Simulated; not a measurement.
# Rb2Ni: what a guessed cell relaxes into, part 3 of 4

The task: take a trial cell of Rb2Ni to zero force and stress.

DFT PBE, scalar-relativistic, plane waves, PAW. Earlier steps stand in the parts before.

### 4 Full relaxation

The end of the coarse run is made exact in the group found at a tolerance of 0.06 Å and reduced to its primitive cell.

input.yaml

```yaml
crystal:
  lattice:
    - [2.5250536822, 1.4578404231, 7.7192273905]
    - [-2.5250536822, 1.4578404231, 7.7192273905]
    - [0.0, -2.9156808462, 7.7192273905]
  atoms:
    - { symbol: Rb, position: [0.2586796951, 0.2586796951, 0.2586796951] }
    - { symbol: Rb, position: [0.7413203049, 0.7413203049, 0.7413203049] }
    - { symbol: Ni, position: [0.0, 0.0, 0.0], spin: 0.59 }
basis:
  ecutwfc: 420
kpoints:
  mp_grid: { grid: [12, 12, 12] }
hamiltonian:
  xc: pbe
scf:
  occupations: { method: gaussian, width: 0.1 }
output:
  forces: true
  stress: true
  eigenvalues: true
  populations: true
magnetization:
  spin_polarized: true
relax:
  adjacent_minimum: "off"
  f_tol: 0.01
  max_steps: 80
  cell: { stress_tol: 0.05 }
```

The run is started by

```bash
$ dft run input.yaml --threads 1 --pin off --max-ram 2560MiB --backend cpu --events-out ev --progress --plain --runs-dir out
```

What it wrote:

```text
Warning: RAYON_NUM_THREADS=1 ignored (pool sized by the plan → 1); use --threads N
basis.fft_grid_basis auto: the FFT boxes are laid along the combinations [[1, 0, -1], [0, 1, -1], [0, 0, 1]] of the cell's own vectors, 5.050, 5.050 and 8.252 Å long. The dense box has 36×36×60 points. Along the cell's own vectors, as sized, it would have 60×60×60, 2.78 times as many. Of the 12 symmetry operations that the crystal satisfies within crystal.symmetry.tolerance (time reversal apart; of a slab, those that keep its plane) the dense box along the cell's own vectors carries 12, and the one as laid loses 8 of those. basis.fft_grid_basis: typed keeps the cell's own vectors: state it where this run's energies or levels are differenced outside the engine with another run's, or held beside a run that keeps those vectors.
Engine: dft, x86_64-unknown-linux-gnu
Pseudopotentials: kind: paw
Pseudopotential: Rb, paw, valence charge 9, recommended cutoff 420 eV (normal), Rb.paw
Pseudopotential: Ni, paw, valence charge 18, recommended cutoff 420 eV (normal), Ni.paw
Functional definition: PBE
  parameter kappa = 0.804
  parameter beta = 0.06672455060314922
  exchange = pbe_x(kappa = kappa, mu = beta*pi^2/3)
  correlation = pbe_c(beta = beta)
Crystal: 3 atoms, lattice volume = 170.493 Å³
Basis set: ecut = 420 eV, 3397 PW (Γ), FFT grids on a1−a3, a2−a3, a3, exchange–correlation on 72×72×120 points (8 copies of the dense FFT grid, shifted against one another)
Bands: 23, of which v1, the nominal top of the filled ones, is band 18 counted from 1 (17 counted from 0)
Symmetry: 12 space group operations
Space group: R-3m (ITA 166), of the structure as read, at distance tolerance 5.5e-5 Å
Magnetic group: BNS 166.97 (UNI 1327), of the structure as read, at distance tolerance 5.5e-5 Å
k-points: 189 of 1728
Non-local potential: Rb, projectors of the file, l = 0: 3, l = 1: 2, l = 2: 2
Non-local potential: Ni, projectors of the file, l = 0: 3, l = 1: 2, l = 2: 3, l = 3: 1
PAW form: soft (Blöchl's): semilocal exchange-correlation on the pseudo side does not see the compensation charge
PAW one-centre angular grid: Rb, 110 points (default); XC on 64 Gauss nodes
PAW one-centre angular grid: Ni, 590 points (default); XC on 64 Gauss nodes
Initial density: superposition of atomic densities (chi_scale 0.1, normalization cell, long waves kept (reshape's long-wave potential 0.05 eV rms))
Starting moments: Σ|m| = 0.59 μB on 1 of 3 sites
Initial wavefunctions: pseudopotential atomic-orbital guess
Functional: x = pbe(κ = 0.804, μ = 0.2195149727645171), c = pbe(β = 0.06672455060314922)
iter 1 solved again at ethr=2.11e-3 eV; its pass at ethr=3.10e-3 eV (dr2=7.58e-1 eV) is discarded
SCF iter   1: F=—  HF=-12370.153216 eV  |F-HF|=—  |Δ(HF+E_count)|=         —  Δρ=1.76e-2 (↑1.76e-2 ↓7.04e-3)  dr2=7.57e-1  dr2_m=7.94e-2  M=0.688 μB ∫|m|=0.815 μB  β_m=0.30  ethr=2.11e-3  ⟨swp⟩=1.0  Hψ=52655  notcnv=0
Mixer restart at iter 1: flushing history
preconditioner: auto → Kerker (q_TF=auto, 2.105 Å⁻¹)  [metal: Δε(μ)=0.004 eV  Ē_g=8.193 eV  σ=0.100 eV  W_gap=0.02  n_scr=28 (ndim 8)  ℏωp=13.9 eV  f_vac=0.066  D(μ)=13.00/eV (n_scr^D=134)]
spin=Collinear: Kerker preconditioning applied to the charge; magnetization (m = ρ↑ − ρ↓) channel mixes plain (no charge-response kernel on spin).
SCF iter   2: F=—  HF=-12371.031331 eV  |F-HF|=—  |Δ(HF+E_count)|=   8.78e-1  Δρ=1.08e-2 (↑1.08e-2 ↓5.48e-3)  dr2=5.17e-1  dr2_m=3.32e-2  M=0.635 μB ∫|m|=0.826 μB  β_m=0.64  ethr=2.10e-3  ⟨swp⟩=2.1  Hψ=12666  notcnv=0
SCF iter   3: F=—  HF=-12372.182120 eV  |F-HF|=—  |Δ(HF+E_count)|=    1.15e0  Δρ=1.78e-2 (↑6.14e-3 ↓1.78e-2)  dr2=1.32e0  dr2_m=5.48e-2  M=0.370 μB ∫|m|=0.694 μB  β_m=0.73  ethr=1.44e-3  ⟨swp⟩=3.4  Hψ=17397  notcnv=0  defer=15  recentre
SCF iter   4: F=—  HF=-12372.267787 eV  |F-HF|=—  |Δ(HF+E_count)|=   8.57e-2  Δρ=9.72e-3 (↑2.02e-3 ↓9.72e-3)  dr2=4.82e-1  dr2_m=4.13e-2  M=0.356 μB ∫|m|=0.681 μB  β_m=0.88  ethr=1.44e-3  ⟨swp⟩=2.8  Hψ=13279  notcnv=0  defer=15
SCF iter   5: F=—  HF=-12372.240677 eV  |F-HF|=—  |Δ(HF+E_count)|=   2.71e-2  Δρ=8.79e-3 (↑4.46e-3 ↓8.79e-3)  dr2=4.15e-1  dr2_m=7.73e-3  M=0.361 μB ∫|m|=0.625 μB  β_m=0.83  ethr=1.34e-3  ⟨swp⟩=1.8  Hψ=12009  notcnv=0  defer=31
SCF iter   6: F=—  HF=-12372.207989 eV  |F-HF|=—  |Δ(HF+E_count)|=   3.27e-2  Δρ=4.89e-3 (↑2.78e-3 ↓4.89e-3)  dr2=9.65e-2  dr2_m=2.06e-3  M=0.355 μB ∫|m|=0.551 μB  β_m=0.92  ethr=1.15e-3  ⟨swp⟩=3.3  Hψ=14600  notcnv=0  defer=61
SCF iter   7: F=—  HF=-12372.235886 eV  |F-HF|=—  |Δ(HF+E_count)|=         —  Δρ=3.94e-3 (↑1.11e-3 ↓3.94e-3)  dr2=1.52e-2  dr2_m=9.74e-3  M=0.409 μB ∫|m|=0.614 μB  β_m=0.92  ethr=2.68e-4  ⟨swp⟩=2.0  Hψ=14218  notcnv=0  defer=78
Mixer restart at iter 7: flushing history
SCF iter   8: F=—  HF=-12372.249304 eV  |F-HF|=—  |Δ(HF+E_count)|=   1.34e-2  Δρ=4.61e-3 (↑4.61e-3 ↓3.91e-3)  dr2=7.62e-2  dr2_m=2.21e-4  M=0.408 μB ∫|m|=0.613 μB  β_m=0.53  ethr=4.22e-5  ⟨swp⟩=2.0  Hψ=17243  notcnv=0  defer=119  recentre
SCF iter   9: F=—  HF=-12372.239543 eV  |F-HF|=—  |Δ(HF+E_count)|=   9.76e-3  Δρ=4.77e-3 (↑1.21e-3 ↓4.77e-3)  dr2=4.66e-2  dr2_m=5.22e-3  M=0.422 μB ∫|m|=0.638 μB  β_m=0.31  ethr=4.22e-5  ⟨swp⟩=2.0  Hψ=20302  notcnv=0  defer=55
SCF iter  10: F=—  HF=-12372.238203 eV  |F-HF|=—  |Δ(HF+E_count)|=   1.34e-3  Δρ=1.14e-3 (↑6.04e-4 ↓1.14e-3)  dr2=1.11e-3  dr2_m=1.14e-3  M=0.422 μB ∫|m|=0.638 μB  β_m=0.66  ethr=4.22e-5  ⟨swp⟩=2.0  Hψ=11900  notcnv=0  defer=83
SCF iter  11: F=—  HF=-12372.238359 eV  |F-HF|=—  |Δ(HF+E_count)|=   1.56e-4  Δρ=3.88e-4 (↑4.74e-5 ↓3.88e-4)  dr2=2.62e-4  dr2_m=5.44e-5  M=0.425 μB ∫|m|=0.649 μB  β_m=0.73  ethr=3.09e-6  ⟨swp⟩=2.0  Hψ=11058  notcnv=0  defer=86
SCF iter  12: F=—  HF=-12372.238416 eV  |F-HF|=—  |Δ(HF+E_count)|=   5.70e-5  Δρ=1.73e-4 (↑4.10e-5 ↓1.73e-4)  dr2=9.80e-5  dr2_m=8.40e-6  M=0.423 μB ∫|m|=0.647 μB  β_m=0.87  ethr=7.27e-7  ⟨swp⟩=2.0  Hψ=11091  notcnv=0  defer=84
SCF iter  13: F=—  HF=-12372.238441 eV  |F-HF|=—  |Δ(HF+E_count)|=   2.48e-5  Δρ=3.48e-5 (↑2.43e-5 ↓3.48e-5)  dr2=2.29e-5  dr2_m=8.78e-8  M=0.422 μB ∫|m|=0.646 μB  β_m=0.93  ethr=2.72e-7  ⟨swp⟩=2.0  Hψ=10689  notcnv=0  defer=84
SCF iter  14: F=—  HF=-12372.238443 eV  |F-HF|=—  |Δ(HF+E_count)|=   2.41e-6  Δρ=3.12e-5 (↑3.12e-5 ↓3.04e-5)  dr2=5.32e-6  dr2_m=6.16e-8  M=0.422 μB ∫|m|=0.647 μB  β_m=0.95  ethr=6.36e-8  ⟨swp⟩=2.6  Hψ=13069  notcnv=0  defer=85
SCF iter  15: F=—  HF=-12372.238443 eV  |F-HF|=—  |Δ(HF+E_count)|=   4.79e-7  Δρ=8.84e-6 (↑7.61e-6 ↓8.84e-6)  dr2=3.52e-7  dr2_m=4.42e-9  M=0.422 μB ∫|m|=0.647 μB  β_m=0.85  ethr=1.48e-8  ⟨swp⟩=1.2  Hψ=8774  notcnv=0  defer=85
SCF iter  16: F=—  HF=-12372.238443 eV  |F-HF|=—  |Δ(HF+E_count)|=   4.02e-8  Δρ=1.65e-6 (↑6.74e-7 ↓1.65e-6)  dr2=7.09e-9  dr2_m=1.16e-9  M=0.422 μB ∫|m|=0.648 μB  β_m=0.92  ethr=9.77e-10  ⟨swp⟩=2.0  Hψ=10372  notcnv=0  defer=85
SCF iter  17: F=—  HF=-12372.238443 eV  |F-HF|=—  |Δ(HF+E_count)|=   7.58e-9  Δρ=4.92e-6 (↑8.56e-7 ↓4.92e-6)  dr2=5.97e-8  dr2_m=6.93e-9  M=0.422 μB ∫|m|=0.648 μB  β_m=0.96  ethr=1.97e-11  ⟨swp⟩=3.4  Hψ=29792  notcnv=0
SCF iter  18: F=-12372.238443 eV  HF=-12372.238443 eV  |F-HF|=4.86e-9  |Δ(HF+E_count)|=   1.06e-9  Δρ=1.50e-6 (↑3.40e-7 ↓1.50e-6)  dr2=5.76e-9  dr2_m=5.52e-10  M=0.422 μB ∫|m|=0.648 μB  ethr=1.97e-11  ⟨swp⟩=3.0  Hψ=20997  notcnv=0
the search or the solves at the SCF's close seem to have found levels that the self-consistency loop had missed (the run counts 4). By its estimate they hold under 1e-12 electrons; where the run keeps them, the occupations were computed again with them
SCF 1 converged in 18 iterations: F = -12372.238443 eV  dr2 = 5.76e-9
relax step   1: F+E_penalty+E_count = -12372.23844261 eV  Δ(F+E_penalty+E_count) = +0.000e0 eV  max|allowed force component| = 1.046e-2 eV/Å  Δτ_max = 0.0000 Å  P = -0.011 GPa  Ω = 170.493 Å³  (18 SCF iters, dr2 threshold 1.00e-7 eV, accepted)
[... from here on, the SCF cycles and remarks between the steps are left out ...]
relax step   2: F+E_penalty+E_count = -12372.23861205 eV  Δ(F+E_penalty+E_count) = -1.694e-4 eV  max|allowed force component| = 4.545e-3 eV/Å  Δτ_max = 0.0059 Å  P = -0.008 GPa  Ω = 170.671 Å³  energy of the carried Pulay correction = -4.266e-6 eV  (8 SCF iters, dr2 threshold 8.95e-9 eV, accepted)
relax step   3: F+E_penalty+E_count = -12372.23884451 eV  Δ(F+E_penalty+E_count) = -2.325e-4 eV  max|allowed force component| = 4.728e-3 eV/Å  Δτ_max = 0.0074 Å  P = -0.005 GPa  Ω = 170.698 Å³  energy of the carried Pulay correction = -4.915e-6 eV  (9 SCF iters, dr2 threshold 6.41e-9 eV, accepted)
relax step   4: F+E_penalty+E_count = -12372.23906942 eV  Δ(F+E_penalty+E_count) = -2.249e-4 eV  max|allowed force component| = 9.685e-3 eV/Å  Δτ_max = 0.0010 Å  P = -0.003 GPa  Ω = 170.306 Å³  energy of the carried Pulay correction = +4.456e-6 eV  (12 SCF iters, accepted)
relax step   5: F+E_penalty+E_count = -12372.23980502 eV  Δ(F+E_penalty+E_count) = -7.356e-4 eV  max|allowed force component| = 1.802e-2 eV/Å  Δτ_max = 0.0083 Å  P = +0.002 GPa  Ω = 168.272 Å³  energy of the carried Pulay correction = +5.345e-5 eV  (14 SCF iters, accepted)
relax step   6: F+E_penalty+E_count = -12372.24146736 eV  Δ(F+E_penalty+E_count) = -1.662e-3 eV  max|allowed force component| = 2.538e-2 eV/Å  Δτ_max = 0.0311 Å  P = +0.012 GPa  Ω = 163.189 Å³  energy of the carried Pulay correction = +1.784e-4 eV  (11 SCF iters, dr2 threshold 2.03e-8 eV, accepted)
relax step   7: F+E_penalty+E_count = -12372.24419366 eV  Δ(F+E_penalty+E_count) = -2.726e-3 eV  max|allowed force component| = 3.392e-2 eV/Å  Δτ_max = 0.0336 Å  P = +0.031 GPa  Ω = 157.654 Å³  energy of the carried Pulay correction = +3.190e-4 eV  (11 SCF iters, dr2 threshold 4.03e-8 eV, accepted)
relax step   8: F+E_penalty+E_count = -12372.24979119 eV  Δ(F+E_penalty+E_count) = -5.598e-3 eV  max|allowed force component| = 4.177e-2 eV/Å  Δτ_max = 0.0361 Å  P = +0.058 GPa  Ω = 151.893 Å³  energy of the carried Pulay correction = +4.704e-4 eV  (12 SCF iters, dr2 threshold 7.19e-8 eV, accepted)
relax step   9: F+E_penalty+E_count = -12372.25996342 eV  Δ(F+E_penalty+E_count) = -1.017e-2 eV  max|allowed force component| = 5.041e-2 eV/Å  Δτ_max = 0.0387 Å  P = +0.107 GPa  Ω = 145.725 Å³  energy of the carried Pulay correction = +6.386e-4 eV  (12 SCF iters, dr2 threshold 1.09e-7 eV, accepted)
relax step  10: F+E_penalty+E_count = -12372.27434310 eV  Δ(F+E_penalty+E_count) = -1.438e-2 eV  max|allowed force component| = 5.196e-2 eV/Å  Δτ_max = 0.0404 Å  P = +0.173 GPa  Ω = 139.742 Å³  energy of the carried Pulay correction = +8.083e-4 eV  (14 SCF iters, dr2 threshold 1.59e-7 eV, accepted)
relax step  11: F+E_penalty+E_count = -12372.29364754 eV  Δ(F+E_penalty+E_count) = -1.930e-2 eV  max|allowed force component| = 2.752e-2 eV/Å  Δτ_max = 0.0475 Å  P = +0.167 GPa  Ω = 135.574 Å³  energy of the carried Pulay correction = +9.303e-4 eV  (13 SCF iters, dr2 threshold 2.41e-7 eV, accepted)
relax step  12: F+E_penalty+E_count = -12372.30466000 eV  Δ(F+E_penalty+E_count) = -1.101e-2 eV  max|allowed force component| = 3.069e-2 eV/Å  Δτ_max = 0.0489 Å  P = +0.158 GPa  Ω = 132.475 Å³  energy of the carried Pulay correction = +1.023e-3 eV  (12 SCF iters, dr2 threshold 2.20e-7 eV, accepted)
relax step  13: F+E_penalty+E_count = -12372.29101100 eV  Δ(F+E_penalty+E_count) = +1.365e-2 eV  max|allowed force component| = 4.968e-2 eV/Å  Δτ_max = 0.0171 Å  P = -0.460 GPa  Ω = 144.372 Å³  energy of the carried Pulay correction = +6.764e-4 eV  (15 SCF iters, dr2 threshold 7.13e-8 eV, rejected (line search))
relax step  14: F+E_penalty+E_count = -12372.30650935 eV  Δ(F+E_penalty+E_count) = -1.849e-3 eV  max|allowed force component| = 1.487e-3 eV/Å  Δτ_max = 0.0382 Å  P = +0.038 GPa  Ω = 134.481 Å³  energy of the carried Pulay correction = +9.629e-4 eV  (17 SCF iters, accepted)
relax step  15: F+E_penalty+E_count = -12372.30656873 eV  Δ(F+E_penalty+E_count) = -5.938e-5 eV  max|allowed force component| = 6.023e-4 eV/Å  Δτ_max = 0.0008 Å  P = -0.003 GPa  Ω = 134.962 Å³  energy of the carried Pulay correction = +9.486e-4 eV  (16 SCF iters, accepted)
relax step  16: F+E_penalty+E_count = -12372.31318373 eV  Δ(F+E_penalty+E_count) = -6.615e-3 eV  max|allowed force component| = 9.648e-4 eV/Å  Δτ_max = 0.0000 Å  P = +0.118 GPa  Ω = 134.962 Å³  stress off target by 1.73e-1 GPa  SCF on the basis re-selected at this cell (its energy is not comparable with the rows above)  (17 SCF iters)
relax step  17: F+E_penalty+E_count = -12372.31531082 eV  Δ(F+E_penalty+E_count) = -2.127e-3 eV  max|allowed force component| = 1.175e-3 eV/Å  Δτ_max = 0.0111 Å  P = +0.047 GPa  Ω = 136.272 Å³  energy of the carried Pulay correction = -3.604e-5 eV  (14 SCF iters, dr2 threshold 7.52e-8 eV, accepted)
relax step  18: F+E_penalty+E_count = -12372.31614735 eV  Δ(F+E_penalty+E_count) = -8.365e-4 eV  max|allowed force component| = 3.374e-3 eV/Å  Δτ_max = 0.0180 Å  P = +0.021 GPa  Ω = 136.752 Å³  energy of the carried Pulay correction = -4.822e-5 eV  (12 SCF iters, dr2 threshold 1.54e-8 eV, accepted)
relax step  19: F+E_penalty+E_count = -12372.31615109 eV  Δ(F+E_penalty+E_count) = -3.741e-6 eV  max|allowed force component| = 3.370e-3 eV/Å  Δτ_max = 0.0000 Å  P = +0.021 GPa  Ω = 136.752 Å³  stress off target by 3.41e-2 GPa  SCF on the basis re-selected at this cell (its energy is not comparable with the rows above)  (17 SCF iters)
basis re-selected at this cell: Δ(F+E_penalty+E_count) = -3.741e-6 eV, ΔP = -0.000 GPa vs the last step (what re-selecting the basis moved, of the pressure what is left beyond the Pulay correction that the steps carried, after the strain that the cell walked since its last selection, with what the two solves' SCF thresholds leave and, on support functions, any second-order correction that the steps lacked; it is no measure of the basis error at this ecutwfc). This SCF's stress stands 3.41e-2 GPa from its target on what of the cell is left free (relax.cell.stress_tol is 5.00e-2 GPa) and its largest allowed force component is 3.37e-3 eV/Å (relax.f_tol is 1.00e-2 eV/Å): within both
SCF converged after 17 iterations
Magnetization: 0.0336 μB (18.0168 up, 17.9832 down)
Absolute magnetization: 0.4198 μB (∫|ρ↑−ρ↓|, with the PAW one-centre terms)
Spin contamination: 0.0381 ħ² per cell (⟨S²⟩ above its minimum at these occupations)
Per-site moments (μB) at R_I (Å): [(-0.016972927468049192, 1.4565779054981232), (-0.016972927468048998, 1.4565779054981218), (0.21715896595408088, 1.4565779054981218)]
Free energy (F): -12372.316151 eV
Harris-Foulkes:  -12372.316151 eV  (|F-HF|=9.09e-12)
Internal energy: -12372.301609 eV  (E = F + TS)
E sigma→0 (E₀):  -12372.308880 eV
Entropy (-TS):   -0.014542 eV (-4.847 meV/atom)
Fermi energy:    4.424156 eV
--- Per-component energies (eV) ---
  E_band       = -682.930537
  E_kinetic    = 670.921287
  E_local      = -7138.976495  (includes V_loc(G=0)·N_el)
  E_nonlocal   = 995.811239
  E_hartree    = 2895.016087
  E_xc         = -342.179771
  E_vxc        = -377.926185  (∫ρ·V_xc dr)
  E_paw        = -6878.369756  (= ΣΔE_a)
  E_vpaw       = -622.792977  (= ΣTr[D̂ρ^β])
  E_aug_tail   = 0.000494  (compensation charges beyond the density's cutoff)
  E_ewald      = -2574.524695
  E_smearing   = -0.014542  (= −TS)
  E_closure    = 0.000000  (closes the sum)
  Σ components = -12372.316151   (vs F -12372.316151, Δ=0.00e0)
--- Forces (eV/Å), atoms counted from 1 ---
  atom   1  Rb     0.00000000     0.00000000     0.00336972
  atom   2  Rb    -0.00000000    -0.00000000    -0.00336972
  atom   3  Ni     0.00000000    -0.00000000    -0.00000000
  max |Σ_I F_I| component: 2.31e-18 eV/Å
--- Stress (GPa, compression-positive) ---
        0.013716      -0.000000       0.000000
       -0.000000       0.013716       0.000000
        0.000000       0.000000       0.034125
  P = ⅓ Tr σ = 0.0205 GPa (0.205 kbar)
--- Band table (eV; the first three rows and the last of 378) ---
  k-point 0 ↑: bands = ["-97.1246", "-57.5682", "-57.5682", "-57.5677", "-23.8599", "-23.7978", "-8.0755", "-8.0755", "-8.0731", "-7.8143", "-7.8135", "-7.8135", "1.5244", "4.0186", "4.0186", "4.1092", "4.1102", "4.1102", "5.8695", "5.8695", "5.8888", "7.5614", "7.5860"]
  k-point 1 ↑: bands = ["-97.1246", "-57.5682", "-57.5682", "-57.5677", "-23.8588", "-23.7988", "-8.0726", "-8.0715", "-8.0693", "-7.8208", "-7.8191", "-7.8185", "1.5814", "4.0208", "4.0209", "4.1047", "4.1081", "4.1089", "5.7115", "5.9077", "5.9250", "7.5981", "7.5987"]
  k-point 2 ↑: bands = ["-97.1246", "-57.5682", "-57.5682", "-57.5677", "-23.8556", "-23.8018", "-8.0642", "-8.0598", "-8.0578", "-7.8409", "-7.8336", "-7.8331", "1.7463", "4.0269", "4.0273", "4.0904", "4.1047", "4.1055", "5.3910", "6.0168", "6.0339", "7.6366", "7.6391"]
  k-point 188 ↓: bands = ["-96.8659", "-57.3152", "-57.3151", "-57.3151", "-23.8373", "-23.8372", "-7.9946", "-7.9837", "-7.9660", "-7.9660", "-7.9637", "-7.9637", "2.6788", "4.2204", "4.2303", "4.2423", "4.2423", "4.2902", "4.2902", "6.5129", "6.5129", "7.8755", "7.8755"]
--- Relaxed structure (17 steps of the walk, 16 accepted, 2 SCFs on fresh bases) ---
  F+E_penalty+E_count = -12372.31615109 eV   max|allowed force component| = 3.370e-3 eV/Å   (the final SCF, on the basis selected at the relaxed cell)
  cell:  # Å, volume = 136.7522 Å³
    - [2.8953707301018663, 1.6716430704280747, 4.709071403973936]
    - [-2.8953707301018663, 1.6716430704280747, 4.709071403973936]
    - [-1.737428652633302e-33, -3.343286140856152, 4.709071403973936]
  atoms:
    - { symbol: Rb, position: [0.24995005382893298, 0.24995005382893298, 0.24995005382893298] }
    - { symbol: Rb, position: [0.7500499461710672, 0.7500499461710672, 0.7500499461710671] }
    - { symbol: Ni, position: [-4.369703410553334e-19, -4.369703410553335e-19, -4.369703410553338e-19] }
--- Löwdin populations: 3 sites ---
  site symbol       q [e]    m [muB]
     0     Rb      8.5058    -0.0652
     1     Rb      8.5058    -0.0652
     2     Ni     18.5451     0.2204
  spilling = 0.012315 (of n_electrons = 36.000000)
```

Run time: 19 min. Hardware: 1 thread of Intel Xeon 6975P-C (Granite Rapids), shared host; peak memory 1.3 GiB.

The steps of the relaxation:

```
step  energy from step 1 (eV/cell)  largest force component (eV/Å)  pressure (GPa)  volume (Å³)
   1                        0.0000                          0.0105           -0.01       170.49
   2                       -0.0002                          0.0045           -0.01       170.67
   3                       -0.0004                          0.0047            0.00       170.70
   4                       -0.0006                          0.0097            0.00       170.31
   5                       -0.0014                          0.0180            0.00       168.27
   6                       -0.0030                          0.0254            0.01       163.19
   7                       -0.0058                          0.0339            0.03       157.65
   8                       -0.0113                          0.0418            0.06       151.89
   9                       -0.0215                          0.0504            0.11       145.73
  10                       -0.0359                          0.0520            0.17       139.74
  11                       -0.0552                          0.0275            0.17       135.57
  12                       -0.0662                          0.0307            0.16       132.48
  13                       -0.0526                          0.0497           -0.46       144.37
  14                       -0.0681                          0.0015            0.04       134.48
  15                       -0.0681                          0.0006            0.00       134.96
  16                       -0.0747                          0.0010            0.12       134.96
  17                       -0.0769                          0.0012            0.05       136.27
  18                       -0.0777                          0.0034            0.02       136.75
  19                       -0.0777                          0.0034            0.02       136.75
```

Step 1 is the start. Steps 16, 19 each repeat the geometry before them on a plane-wave basis chosen anew, so the energy can jump there without any move. Step 13 was tried and not accepted.

Lengths and angles in the start's conventional setting:

|  | before | after | change |
| --- | --- | --- | --- |
| a (Å) | 5.050 | 5.791 | +14.7 % |
| b (Å) | 5.050 | 5.791 | +14.7 % |
| c (Å) | 23.158 | 14.127 | -39.0 % |
| volume (Å³/atom) | 56.83 | 45.58 | -19.8 % |
| shortest distance (Å) | 3.390 | 3.531 | +4.2 % |
| space group (0.01 Å) | R-3m | R-3m | same |

Forces and stress were held to the start's 12 operations: a distortion of lower symmetry was not tested.

Per atom:

```csv
atom,moment in the atom's sphere (μB),Löwdin electrons
Rb1,-0.02,8.51
Rb2,-0.02,8.51
Ni3,0.22,18.55
```

The Löwdin counts miss 0.44 of the 36 electrons, which the atomic orbitals do not span, so they are no charges.

[end of part 3 of 4]
